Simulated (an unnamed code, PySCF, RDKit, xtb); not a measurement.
# CH4BrFGe: a search for the lowest isomer, part 2 of 2

Task: start from the formula CH4BrFGe, draw up candidate structures, narrow them down in stages, and characterise the one that lies lowest at 400 K.

xtb, the unnamed code and PySCF; isolated molecules. The steps go on from the part before.

### 11 c789a at CCSD(T)/def2-SVP

input.yaml

```yaml
crystal:
  periodic: [false, false, false]
  atoms:
    - {symbol: C, position_ang: [0.857108, -0.571623, 0.220711]}
    - {symbol: Br, position_ang: [-2.545297, -0.335956, -0.074635]}
    - {symbol: F, position_ang: [2.102137, -0.032857, -0.002760]}
    - {symbol: Ge, position_ang: [-0.497676, 0.661124, -0.495928]}
    - {symbol: H, position_ang: [0.778117, -1.552017, -0.277509]}
    - {symbol: H, position_ang: [0.701058, -0.718521, 1.302241]}
    - {symbol: H, position_ang: [-0.359366, 0.832111, -2.015044]}
    - {symbol: H, position_ang: [-0.473006, 2.013186, 0.230313]}
basis:
  gaussian: {orbitals: def2-SVP}
correlation: {method: ccsd_t, frozen_orbitals: {C: 1, F: 1, Br: 9, Ge: 9, H: 0}}
```

Started as:

```bash
dft run input.yaml --threads 2 --pin off --max-ram 4350MiB --events-out events.jsonl --progress --plain --runs-dir runs
```

Standard output, cut to the lines that bear on the results:

```text
Warning: RAYON_NUM_THREADS=2 ignored (pool sized by the plan → 2); use --threads N
Functional definition: HF
  name "HF"
[...]
1101 factors; integrals over basis functions are off by at most 1.4e-3 eV
[...]
mean field -130254.30225616 eV, -4786.7573183767 hartree, gradient 6.8e-6 eV, S^2 0.000000; 0 other end points of the search recorded, 0 dependent functions left out
20 core orbitals not correlated: weight in the atoms' cores, before any rotation towards them, 1.000 or more for the frozen orbitals, at most 0.000 for the correlated occupied ones
reference -130254.30225616 eV, -4786.7573183767 hartree; 23, 23 occupied and 69, 69 virtual orbitals, 1101 factors
second order -21.28640147 eV of doubles, -0.00000000 eV of singles
cycle   1  -21.28577403 eV  change    6.3e-4 eV  update   9.5e-2
[...]
cycle   8  -21.89509768 eV  change    4.9e-5 eV  update   4.0e-5
perturbative correction -0.51193314 eV, -0.0188131959 hartree
Total energy: -130276.70928698 eV, -4787.5807615712 hartree
```

Wall time 55 s (2 threads of AMD EPYC (Zen 3), shared host); peak memory 0.55 GiB.

### 12 The ranking

Energies in kcal/mol from c521a; G adds the thermal terms to the CCSD(T)/def2-SVP + MP2/def2-TZVPP - MP2/def2-SVP energy. The columns left of the relaxed level are at the tight-binding geometries.

```
label                SMILES     spin  GFN2-xTB  HF/STO-3G  r2SCAN-D4/def2-SVP  PBE0-D3(BJ)/def2-SVP  HF/def2-SVP  MP2/def2-SVP  CCSD(T)/def2-SVP + MP2/def2-TZVPP - MP2/def2-SVP     G  share at equilibrium     T1
c521a  [CH3][Ge@H]([F])[Br]  singlet       0.0        0.0                 0.0                   0.0          0.0           0.0                                               0.0   0.0               100.0 %  0.009
c789a      F[CH2][GeH2][Br]  singlet      36.1       16.5                41.7                  40.2         41.4          45.5                                              44.0  43.6               < 0.1 %  0.009
```

Lowest found: c521a, `[CH3][Ge@H]([F])[Br]`, a singlet of point group C1. Bond lengths: C1–Ge4 1.927 Å, Br2–Ge4 2.300 Å, F3–Ge4 1.740 Å, C1–H5 1.100 Å, C1–H6 1.099 Å, C1–H7 1.099 Å, Ge4–H8 1.533 Å. Some angles: C1–Ge4–Br2 109.6°, C1–Ge4–F3 107.7°, Br2–Ge4–F3 106.5°, C1–Ge4–H8 118.0°, Br2–Ge4–H8 108.3°, F3–Ge4–H8 106.2°, Ge4–C1–H5 109.8°, Ge4–C1–H6 109.9°, Ge4–C1–H7 109.1°, H5–C1–H6 109.5°.

```xyz
8

C    -1.6657    0.2656    0.3967
Br   -0.1061   -0.9623   -2.4374
F     0.3309   -1.9097    0.6443
Ge   -0.9898   -1.3754   -0.3546
H    -2.0291    0.0864    1.4189
H    -2.4886    0.6497   -0.2223
H    -0.8575    1.0094    0.4225
H    -1.9499   -2.5654   -0.4674
```

### 13 Density, orbitals and dipole (PBE0/def2-TZVPD)

input.yaml

```yaml
crystal:
  periodic: [false, false, false]
  atoms:
    - {symbol: C, position_ang: [-1.665679, 0.265592, 0.396655]}
    - {symbol: Br, position_ang: [-0.106122, -0.962269, -2.437445]}
    - {symbol: F, position_ang: [0.330919, -1.909748, 0.644336]}
    - {symbol: Ge, position_ang: [-0.989775, -1.375422, -0.354598]}
    - {symbol: H, position_ang: [-2.029099, 0.086409, 1.418926]}
    - {symbol: H, position_ang: [-2.488647, 0.649701, -0.222325]}
    - {symbol: H, position_ang: [-0.857532, 1.009396, 0.422524]}
    - {symbol: H, position_ang: [-1.949921, -2.565378, -0.467419]}
basis:
  gaussian:
    orbitals: def2-TZVPD
hamiltonian:
  xc: {name: PBE0}
output:
  forces: true
  orbitals: {seedname: orbitals}
```

Started as:

```bash
dft run input.yaml --threads 2 --pin off --max-ram 4350MiB --events-out events.jsonl --progress --plain --runs-dir runs
```

Standard output, cut to the lines that bear on the results:

```text
Warning: RAYON_NUM_THREADS=2 ignored (pool sized by the plan → 2); use --threads N
[... 2 set-up lines as earlier in the session ...]
[...]
1473 factors; their error is unknown
[...]
mean field -130368.84585018 eV, -4790.9667178166 hartree, gradient 6.2e-5 eV, S^2 0.000000; 0 other end points of the search recorded, 0 dependent functions left out
[...]
reference -130368.84589557 eV, -4790.9667194845 hartree; 43, 43 occupied and 181, 181 virtual orbitals, 1473 factors
Total energy: -130368.84589557 eV, -4790.9667194845 hartree
Atom 0 at    -1.665679     0.265592     0.396655 Å, force    -0.084790     0.268571     0.145877 eV/Å
Atom 1 at    -0.106122    -0.962269    -2.437445 Å, force     0.015996    -0.028192     0.015319 eV/Å
Atom 2 at     0.330919    -1.909748     0.644336 Å, force    -0.052015     0.020853    -0.055727 eV/Å
Atom 3 at    -0.989775    -1.375422    -0.354598 Å, force     0.006845     0.000786    -0.003484 eV/Å
Atom 4 at    -2.029099     0.086409     1.418926 Å, force     0.091941     0.044253    -0.266689 eV/Å
Atom 5 at    -2.488647     0.649701    -0.222325 Å, force     0.212209    -0.107782     0.159792 eV/Å
Atom 6 at    -0.857532     1.009396     0.422524 Å, force    -0.215329    -0.193398    -0.002117 eV/Å
Atom 7 at    -1.949921    -2.565378    -0.467419 Å, force     0.025144    -0.005090     0.007029 eV/Å
Dipole moment:    -0.531454     0.233868     0.155129 e Å
```

It took 36 s on 2 threads of AMD EPYC (Zen 3), shared host; peak memory 0.78 GiB.

### 14 Frequencies after a tight-binding relaxation (GFN2-xTB)

start.xyz

```xyz
8
c521a
C     -1.665679     0.265592     0.396655
Br    -0.106122    -0.962269    -2.437445
F      0.330919    -1.909748     0.644336
Ge    -0.989775    -1.375422    -0.354598
H     -2.029099     0.086409     1.418926
H     -2.488647     0.649701    -0.222325
H     -0.857532     1.009396     0.422524
H     -1.949921    -2.565378    -0.467419
```

Started as:

```bash
xtb start.xyz --gfn 2 --ohess tight
```

Standard output, cut to the lines that bear on the results:

```text
* xtb version 6.7.1
[...]
          :  # basis functions                  32          :
[...]
          :  # electrons                        26          :
[...]
          :  Hamiltonian                  GFN2-xTB          :
[...]
          :  net charge                          0          :
          :  unpaired electrons                  0          :
[...]
   *** convergence criteria satisfied after 15 iterations ***
[...]
   *** GEOMETRY OPTIMIZATION CONVERGED AFTER 8 ITERATIONS ***
[...]
   *** convergence criteria satisfied after 3 iterations ***
[...]
         ::                     SUMMARY                     ::
         :::::::::::::::::::::::::::::::::::::::::::::::::::::
         :: total energy             -15.017647086425 Eh    ::
         :: gradient norm              0.000167564749 Eh/a0 ::
         :: HOMO-LUMO gap              6.136239704124 eV    ::
         ::.................................................::
         :: SCC energy               -15.088479749377 Eh    ::
         :: -> isotropic ES            0.009740861224 Eh    ::
         :: -> anisotropic ES         -0.001175898398 Eh    ::
         :: -> anisotropic XC         -0.010790289334 Eh    ::
         :: -> dispersion             -0.004484325919 Eh    ::
         :: repulsion energy           0.070832662952 Eh    ::
         :: add. restraining           0.000000000000 Eh    ::
         :: total charge              -0.000000000000 e     ::
         :::::::::::::::::::::::::::::::::::::::::::::::::::::
[...]
        13        2.0000           -0.4351592             -11.8413 (HOMO)
        14                         -0.2096567              -5.7051 (LUMO)
[...]
     #   Z          covCN         q      C6AA      α(0)
     1   6 C        3.661    -0.138    23.467     6.951
     2  35 Br       0.842    -0.130   188.380    22.129
     3   9 F        0.715    -0.288    12.200     4.125
     4  32 Ge       3.377     0.323   173.698    24.098
     5   1 H        0.925     0.070     2.082     2.256
     6   1 H        0.925     0.066     2.134     2.284
     7   1 H        0.925     0.083     1.951     2.184
     8   1 H        0.934     0.014     2.825     2.628
[...]
          | TOTAL ENERGY              -15.017647086461 Eh   |
          | TOTAL ENTHALPY            -14.964969916240 Eh   |
          | TOTAL FREE ENERGY         -15.005676529395 Eh   |
          | GRADIENT NORM               0.000167709578 Eh/α |
[...]
```

### 15 Electronic excitations (TD-PBE0/def2-SVPD)

An in-house driver calls PySCF's response routines at TD-PBE0/def2-SVPD; it has no typed input.

Standard output:

```text
coarse grid: 35120 points
cycle   1  E = -4790.1475101945  dE = -1.517e+00  |g| = 7.107e-01  |ddm| = 3.338e+00
cycle   2  E = -4790.0127601703  dE =  1.348e-01  |g| = 1.166e+00  |ddm| = 1.651e+00
cycle   3  E = -4790.2316491476  dE = -2.189e-01  |g| = 1.320e-01  |ddm| = 9.732e-01
cycle   4  E = -4790.2346701373  dE = -3.021e-03  |g| = 3.388e-02  |ddm| = 1.602e-01
cycle   5  E = -4790.2348581591  dE = -1.880e-04  |g| = 5.269e-03  |ddm| = 3.240e-02
cycle   6  E = -4790.2348616929  dE = -3.534e-06  |g| = 8.024e-04  |ddm| = 6.158e-03
final grid: 70416 points
cycle   7  E = -4790.2347991415  dE = -5.022e-08  |g| = 9.318e-04  |ddm| = 3.682e-03
cycle   8  E = -4790.2347990200  dE =  1.215e-07  |g| = 1.221e-03  |ddm| = 2.771e-03
cycle   9  E = -4790.2347993729  dE = -3.529e-07  |g| = 1.426e-04  |ddm| = 1.496e-03
cycle  10  E = -4790.2347993765  dE = -3.591e-09  |g| = 3.018e-05  |ddm| = 1.340e-04
cycle  11  E = -4790.2347993766  dE = -1.310e-10  |g| = 4.661e-06  |ddm| = 2.737e-05
converged SCF energy = -4790.2347993766

Static polarisability (au): isotropic 63.811, principal 54.454 60.995 75.986

Singlet excitations
state   eV       nm        f      main configurations
  1   6.5078    190.5   0.02839   H->L 0.98
  2   6.6911    185.3   0.01428   H-1->L 0.99
  3   7.2279    171.5   0.00125   H->L+1 0.98
  4   7.5907    163.3   0.00332   H-1->L+1 0.85
  5   7.8169    158.6   0.04003   H->L+2 0.86
  6   8.0407    154.2   0.01676   H->L+3 0.69, H-2->L 0.15
  7   8.0480    154.1   0.04299   H-1->L+2 0.84
  8   8.2051    151.1   0.03998   H-3->L 0.48, H-2->L 0.25, H->L+3 0.16

Triplet excitations (Tamm-Dancoff, eV): 5.9722 6.1709 7.0579
```

The roots found:

```
excited state  energy (eV)  strength
            1        6.508    0.0284
            2        6.691    0.0143
            3        7.228    0.0013
            4        7.591    0.0033
            5        7.817    0.0400
            6        8.041    0.0168
            7        8.048    0.0430
            8        8.205    0.0400
```

### 16 NMR shieldings (GIAO PBE0/pcSseg-1)

An in-house driver calls PySCF's response routines at GIAO PBE0/pcSseg-1; it has no typed input.

Standard output:

```text
coarse grid: 35120 points
cycle   1  E = -4790.2649327098  dE = -1.696e+00  |g| = 1.266e+00  |ddm| = 2.711e+00
cycle   2  E = -4790.0935106384  dE =  1.714e-01  |g| = 1.533e+00  |ddm| = 1.481e+00
cycle   3  E = -4790.3789945834  dE = -2.855e-01  |g| = 3.257e-01  |ddm| = 1.078e+00
cycle   4  E = -4790.3931725137  dE = -1.418e-02  |g| = 9.326e-02  |ddm| = 2.115e-01
cycle   5  E = -4790.3942396199  dE = -1.067e-03  |g| = 1.834e-02  |ddm| = 6.471e-02
cycle   6  E = -4790.3942832892  dE = -4.367e-05  |g| = 3.057e-03  |ddm| = 1.309e-02
cycle   7  E = -4790.3942843291  dE = -1.040e-06  |g| = 8.657e-04  |ddm| = 3.281e-03
final grid: 70416 points
cycle   8  E = -4790.3942190362  dE = -1.420e-08  |g| = 1.060e-03  |ddm| = 2.090e-03
cycle   9  E = -4790.3942189402  dE =  9.598e-08  |g| = 1.355e-03  |ddm| = 2.036e-03
cycle  10  E = -4790.3942192338  dE = -2.936e-07  |g| = 1.664e-04  |ddm| = 1.048e-03
cycle  11  E = -4790.3942192372  dE = -3.363e-09  |g| = 2.328e-05  |ddm| = 1.142e-04
cycle  12  E = -4790.3942192373  dE = -8.004e-11  |g| = 6.206e-06  |ddm| = 1.726e-05
converged SCF energy = -4790.3942192373

GIAO shielding tensors (ppm)
atom      isotropic    diamagn.    paramagn.     s11        s22        s33       span
  0 C      176.247     253.910     -77.663    163.914    171.688    193.139     29.225
  1 Br    2526.391    3124.800    -598.409   2153.430   2569.218   2856.525    703.095
  2 F      346.308     477.297    -130.989    290.138    346.358    402.427    112.289
  3 Ge    1200.110    2752.426   -1552.316   1102.110   1216.131   1282.088    179.978
  4 H       30.298      28.600       1.698     25.197     26.821     38.876     13.679
  5 H       30.512      28.160       2.353     25.556     28.230     37.750     12.194
  6 H       30.060      31.741      -1.681     25.339     28.155     36.685     11.347
  7 H       24.951      25.473      -0.522     18.123     19.864     36.868     18.745
```

Isotropic shieldings, averaged over atoms that the bond graph makes equivalent (absolute, not shifts; non-relativistic, which misses 10 ppm and more beside bromine and heavier atoms):

```
     atoms  shielding (ppm)
        C1            176.2
       Br2           2526.4
        F3            346.3
       Ge4           1200.1
H5, H6, H7            30.29
        H8            24.95
```

### 17 The cation at the same geometry (PBE0/def2-TZVPD)

input.yaml: that of step 13 with these lines changed.

```diff
@@ -12,8 +12,5 @@
 basis:
-  gaussian:
-    orbitals: def2-TZVPD
-hamiltonian:
-  xc: {name: PBE0}
-output:
-  forces: true
-  orbitals: {seedname: orbitals}
+  gaussian: {orbitals: def2-TZVPD}
+total_charge: 1
+magnetization: {spin_polarized: true, initial_magnetization: 1}
+hamiltonian: {xc: pbe0}
```

Started as:

```bash
dft run input.yaml --threads 2 --pin off --max-ram 4350MiB --events-out events.jsonl --progress --plain --runs-dir runs
```

Standard output:

```text
Warning: RAYON_NUM_THREADS=2 ignored (pool sized by the plan → 2); use --threads N
[... 2 set-up lines as earlier in the session ...]
  parameter a = 0.25
  parameter kappa = 0.804
  parameter beta = 0.06672455060314922
  exchange = (1 - a)*pbe_x(kappa = kappa, mu = beta*pi^2/3) + a*exact_x
  correlation = pbe_c(beta = beta)
1473 factors; their error is unknown
mean field evaluation 1: about -130343.3419 eV, gradient 6.2e1 eV
mean field evaluation 2: about -130265.5109 eV, gradient 1.5e2 eV
mean field evaluation 4: about -130356.6731 eV, gradient 1.4e1 eV
mean field evaluation 8: about -130357.6696 eV, gradient 2.5e-1 eV
mean field evaluation 16: about -130358.2200 eV, gradient 4.0e-2 eV
mean field evaluation 32: about -130358.2202 eV, gradient 6.0e-5 eV
mean field -130358.22015516 eV, -4790.5762307268 hartree, gradient 1.0e-5 eV, S^2 0.755775; 4 other end points of the search recorded, 0 dependent functions left out
reference -130358.22019204 eV, -4790.5762320823 hartree; 43, 42 occupied and 181, 182 virtual orbitals, 1473 factors
Total energy: -130358.22019204 eV, -4790.5762320823 hartree
```

It took 2.4 min on 2 threads of AMD EPYC (Zen 3), shared host; peak memory 1.5 GiB.

Difference from the parent: 10.63 eV.

### 18 The anion at the same geometry (PBE0/def2-TZVPD)

input.yaml: that of step 17 with these lines changed.

```diff
@@ -12,5 +12,11 @@
 basis:
-  gaussian: {orbitals: def2-TZVPD}
-total_charge: 1
-magnetization: {spin_polarized: true, initial_magnetization: 1}
-hamiltonian: {xc: pbe0}
+  gaussian:
+    orbitals: def2-TZVPD
+total_charge: -1
+magnetization:
+  spin_polarized: true
+  initial_magnetization: 1
+scf:
+  lower_state_search: off
+hamiltonian:
+  xc: {name: PBE0}
```

Started as:

```bash
dft run input.yaml --threads 2 --pin off --max-ram 4350MiB --events-out events.jsonl --progress --plain --runs-dir runs
```

Standard output, cut to the lines that bear on the results:

```text
Warning: RAYON_NUM_THREADS=2 ignored (pool sized by the plan → 2); use --threads N
[... 2 set-up lines as earlier in the session ...]
[...]
1473 factors; their error is unknown
[...]
mean field -130368.05821476 eV, -4790.9377727488 hartree, gradient 5.4e-6 eV, S^2 0.750848; 0 other end points of the search recorded, 0 dependent functions left out
reference -130368.05825569 eV, -4790.9377742529 hartree; 44, 43 occupied and 180, 181 virtual orbitals, 1473 factors
Total energy: -130368.05825569 eV, -4790.9377742529 hartree
Checks for a lower state left out: stability, starts, cluster_reference, orbital_swaps, neighbouring_geometries, increment
```

Wall time 38 s (2 threads of AMD EPYC (Zen 3), shared host); peak memory 0.87 GiB.

Parent less the species with the added electron: -0.79 eV. The extra electron isn't bound at this geometry, so the number measures the basis, not the molecule.

### 19 The triplet at the same geometry (PBE0/def2-TZVPD)

input.yaml: that of step 18 with these lines changed.

```diff
@@ -14,8 +14,5 @@
     orbitals: def2-TZVPD
-total_charge: -1
 magnetization:
   spin_polarized: true
-  initial_magnetization: 1
-scf:
-  lower_state_search: off
+  initial_magnetization: 2
 hamiltonian:
```

Started as:

```bash
dft run input.yaml --threads 2 --pin off --max-ram 4350MiB --events-out events.jsonl --progress --plain --runs-dir runs
```

Standard output, cut to the lines that bear on the results:

```text
Warning: RAYON_NUM_THREADS=2 ignored (pool sized by the plan → 2); use --threads N
[... 7 set-up lines as earlier in the session ...]
1473 factors; their error is unknown
mean field evaluation 1: about -130352.7289 eV, gradient 4.6e1 eV
mean field evaluation 2: about -130325.7997 eV, gradient 9.0e1 eV
mean field evaluation 4: about -130361.9046 eV, gradient 6.2e0 eV
mean field evaluation 8: about -130362.1296 eV, gradient 2.3e-1 eV
mean field evaluation 16: about -130362.6798 eV, gradient 4.1e-2 eV
mean field evaluation 32: about -130362.6803 eV, gradient 8.0e-5 eV
mean field -130362.68033420 eV, -4790.7401392835 hartree, gradient 1.6e-5 eV, S^2 2.005950; 6 other end points of the search recorded, 0 dependent functions left out
reference -130362.68038658 eV, -4790.7401412082 hartree; 44, 42 occupied and 180, 182 virtual orbitals, 1473 factors
Total energy: -130362.68038658 eV, -4790.7401412082 hartree
```

Wall time 2.8 min (2 threads of AMD EPYC (Zen 3), shared host); peak memory 1.5 GiB.

It lies 6.17 eV above the singlet.

### 20 What came out

This closing draws on all 2 parts.

| quantity | value |
| --- | --- |
| lowest structure found | [CH3][Ge@H]([F])[Br], singlet, C1 |
| next finalist | F[CH2][GeH2][Br], singlet, 43.6 kcal/mol higher in G |
| share at equilibrium, among the finalists | 100.0 % |
| funnel | 20 starts, 18 minima at GFN2-xTB, 9 screening runs, 3 relaxed, 2 ranked |
| harmonic wavenumbers, lowest and highest (PBE0-D3(BJ)/def2-SVP) | 107 and 3199 cm⁻¹ |
| rotational constants, same geometry | 0.171, 0.05254, 0.0447 cm⁻¹ |
| dipole moment (PBE0/def2-TZVPD) | 2.89 D |
| HOMO energy (PBE0/def2-TZVPD) | -8.45 eV |
| LUMO energy (PBE0/def2-TZVPD) | -0.49 eV |
| HOMO–LUMO gap (PBE0/def2-TZVPD) | 7.96 eV |
| lowest excitation (TD-PBE0/def2-SVPD) | 6.51 eV (f = 0.028) |
| strongest of the states computed, same level | 8.05 eV (f = 0.043) |
| lowest triplet excitation, same level, Tamm-Dancoff | 5.97 eV |
| vertical ionisation energy | 10.63 eV |
| vertical electron affinity | -0.79 eV (unbound: the value depends on the basis) |
| vertical triplet less singlet | +6.17 eV |

What this shows: The search ends on `[CH3][Ge@H]([F])[Br]`. The margin of 43.6 kcal/mol over the next finalist is beyond the usual error of the last level; it says nothing of structures that weren't ranked. GFN2-xTB, HF/STO-3G, r2SCAN-D4/def2-SVP, PBE0-D3(BJ)/def2-SVP, HF/def2-SVP and MP2/def2-SVP already put its bonding pattern lowest among the structures in one piece. The search is not exhaustive (a finite list of starts, one conformer a finalist), so a lower isomer can't be ruled out. Patterns outside the rules of the enumeration were met only by chance.
